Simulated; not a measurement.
# SrMoO3: the cost of one run

Program: an electronic-structure code. Level of theory: DFT PBE+U (U_eff = 4.4 eV on Mo 4d), scalar-relativistic, plane waves, PAW. These are calculated values, not measurements.

These runs use a low cutoff (300 eV) and a coarse mesh on purpose, to show what cheap settings give: their numbers aren't properties of the material.

## Step 1: The structure to begin with

The structure is cubic, space group Pm-3m (No. 221). Conventional cell: a = 4.081 Å, b = 4.081 Å, c = 4.081 Å, α = 90.00°, β = 90.00°, γ = 90.00°. Sr (site symmetry m-3m) is surrounded by 12 O at 2.89 Å. Around Mo (site symmetry m-3m) lie 6 O at 2.04 Å. O (site symmetry 4/mmm) has 2 Mo at 2.04 Å and 4 Sr at 2.89 Å as nearest neighbours.

Structure file:

```cif
data_structure
_symmetry_space_group_name_H-M 'Pm-3m'
_symmetry_Int_Tables_number 221
_cell_length_a 4.0806
_cell_length_b 4.0806
_cell_length_c 4.0806
_cell_angle_alpha 90.000
_cell_angle_beta 90.000
_cell_angle_gamma 90.000
_cell_volume 67.95
loop_
_atom_site_label
_atom_site_type_symbol
_atom_site_symmetry_multiplicity
_atom_site_Wyckoff_symbol
_atom_site_fract_x
_atom_site_fract_y
_atom_site_fract_z
_atom_site_occupancy
Sr1 Sr 1 b 0.50000 0.50000 0.50000 1
Mo1 Mo 1 a 0.00000 0.00000 0.00000 1
O1 O 3 d 0.50000 0.00000 0.00000 1
```

Starting moments: Mo 2.00 μB.

## Step 2: First run, at the start cell

The input, input.yaml:

```yaml
crystal:
  lattice:
    - [4.080579, 0.0, 0.0]
    - [0.0, 4.080579, 0.0]
    - [0.0, 0.0, 4.080579]
  atoms:
    - { symbol: Sr, position: [0.5, 0.5, 0.5] }
    - { symbol: Mo, position: [0.0, 0.0, 0.0], spin: 2.0 }
    - { symbol: O, position: [0.5, 0.0, 0.0] }
    - { symbol: O, position: [0.0, 0.5, 0.0] }
    - { symbol: O, position: [0.0, 0.0, 0.5] }
basis:
  ecutwfc: 300
  ecutrho_ratio: 4
kpoints:
  mp_grid: { grid: [4, 4, 4] }
hamiltonian:
  xc: pbe
  hubbard: { sites: [{ species: Mo, l: d, u_eff: 4.4 }] }
scf:
  occupations: { method: gaussian, width: 0.05 }
output:
  forces: true
  stress: true
  eigenvalues: true
  populations: true
  hubbard: { sites: [{ species: Mo, l: d }] }
magnetization:
  spin_polarized: true
```

The run is started by

```sh
dft run input.yaml --threads 2 --pin off --max-ram 5120MiB --backend cpu --events-out ev --progress --plain --runs-dir out
```

**Question.** How long does this run take on 2 threads of Intel Xeon at 2.70GHz, shared host, and how much memory does it need?

About 14 s, with a peak of 0.46 GiB.
